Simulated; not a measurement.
# Cs3WC2: what a guessed cell relaxes into

Where does this trial cell of Cs3WC2 go when cell and atoms are let free?

Program: an electronic-structure code. Level of theory: DFT PBE, scalar-relativistic, plane waves, PAW. These are calculated values, not measurements.

**1. The system as given**

Symmetry: P4/mmm, No. 123, tetragonal system. The conventional cell has a = 5.120 Å, b = 5.120 Å, c = 7.692 Å, α = 90.00°, β = 90.00°, γ = 90.00°. Cs (site symmetry 4mm) has 4 C at 3.15 Å in its first shell of neighbours. Cs (site symmetry 4/mmm) is surrounded by 4 C at 2.56 Å. W (site symmetry 4/mmm) is surrounded by 10 Cs at 3.85 to 4.14 Å. C (site symmetry mmm) has 6 Cs at 2.56 to 3.15 Å in its first shell of neighbours.

Coordinates:

```cif
data_structure
_symmetry_space_group_name_H-M 'P 1'
_symmetry_Int_Tables_number 1
_cell_length_a 5.1200
_cell_length_b 5.1200
_cell_length_c 7.6916
_cell_angle_alpha 90.000
_cell_angle_beta 90.000
_cell_angle_gamma 90.000
_cell_volume 201.63
loop_
_atom_site_label
_atom_site_type_symbol
_atom_site_fract_x
_atom_site_fract_y
_atom_site_fract_z
_atom_site_occupancy
Cs1 Cs 0.00000 0.00000 0.73907 1
Cs2 Cs 0.00000 0.00000 0.26093 1
Cs3 Cs 0.50000 0.50000 0.50000 1
W1 W 0.50000 0.50000 0.00000 1
C1 C 0.00000 0.50000 0.50000 1
C2 C 0.50000 0.00000 0.50000 1
```

Recipe of the guess: random cell by space group and Wyckoff sites (P4/mmm, No. 123). The dimensions are guesses.

**2. Probe: one point on a coarse mesh**

The input, input.yaml:

```yaml
crystal:
  lattice:
    - [5.11999689, 0.0, 0.0]
    - [0.0, 5.11999689, 0.0]
    - [0.0, 0.0, 7.69157915]
  atoms:
    - { symbol: Cs, position: [0.0, 0.0, 0.73907183] }
    - { symbol: Cs, position: [0.0, 0.0, 0.26092817] }
    - { symbol: Cs, position: [0.5, 0.5, 0.5] }
    - { symbol: W, position: [0.5, 0.5, 0.0] }
    - { symbol: C, position: [0.0, 0.5, 0.5] }
    - { symbol: C, position: [0.5, 0.0, 0.5] }
basis:
  ecutwfc: 420
kpoints:
  mp_grid: { grid: [4, 4, 2] }
hamiltonian:
  xc: pbe
scf:
  occupations: { method: gaussian, width: 0.1 }
  lower_state_search: "off"
output:
  forces: true
  stress: true
  eigenvalues: true
```

Started as:

```sh
> dft run input.yaml --threads 1 --pin off --max-ram 2560MiB --backend cpu --events-out ev --progress --plain --runs-dir out
```

What it wrote (excerpt; [...] marks lines left out):

```text
Warning: RAYON_NUM_THREADS=1 ignored (pool sized by the plan → 1); use --threads N
[...]
Pseudopotentials: kind: paw
Pseudopotential: Cs, paw, valence charge 9, recommended cutoff 420 eV (normal), Cs.paw
Pseudopotential: W, paw, valence charge 14, recommended cutoff 420 eV (normal), W.paw
Pseudopotential: C, paw, valence charge 4, recommended cutoff 420 eV (normal), C.paw
Functional definition: PBE
[...]
Crystal: 6 atoms, lattice volume = 201.630 Å³
Basis set: ecut = 420 eV, 3929 PW (Γ), exchange–correlation on 72×72×108 points (8 copies of the dense FFT grid, shifted against one another)
Bands: 31, of which v1, the nominal top of the filled ones, is band 25 counted from 1 (24 counted from 0)
Symmetry: 16 space group operations
[...]
SCF converged after 11 iterations
Free energy (F): -27879.292637 eV
[...]
E sigma→0 (E₀):  -27879.219960 eV
Entropy (-TS):   -0.145353 eV (-24.225 meV/atom)
Fermi energy:    5.944177 eV
[...]
--- Forces (eV/Å), atoms counted from 1 ---
  atom   1  Cs     0.00000000     0.00000000     0.76780541
  atom   2  Cs     0.00000000     0.00000000    -0.76780541
  atom   3  Cs     0.00000000     0.00000000     0.00000000
  atom   4  W      0.00000000    -0.00000000     0.00000000
  atom   5  C      0.00000000    -0.00000000     0.00000000
  atom   6  C      0.00000000     0.00000000     0.00000000
[...]
--- Stress (GPa, compression-positive) ---
        0.472294       0.000000       0.000000
        0.000000       0.472294       0.000000
        0.000000       0.000000       1.017104
  P = ⅓ Tr σ = 0.6539 GPa (6.539 kbar)
--- Band table (eV; the first three rows and the last of 12) ---
[...]
```

It took 15 s on 1 thread of Intel Xeon at 2.50GHz (Skylake/Cascade Lake), shared host; peak memory 0.47 GiB.

From the probe: pressure 0.7 GPa, largest force 0.77 eV/Å, gap on this mesh none (metal). A cheap, loose relaxation comes first.

[end of part 1 of 3]
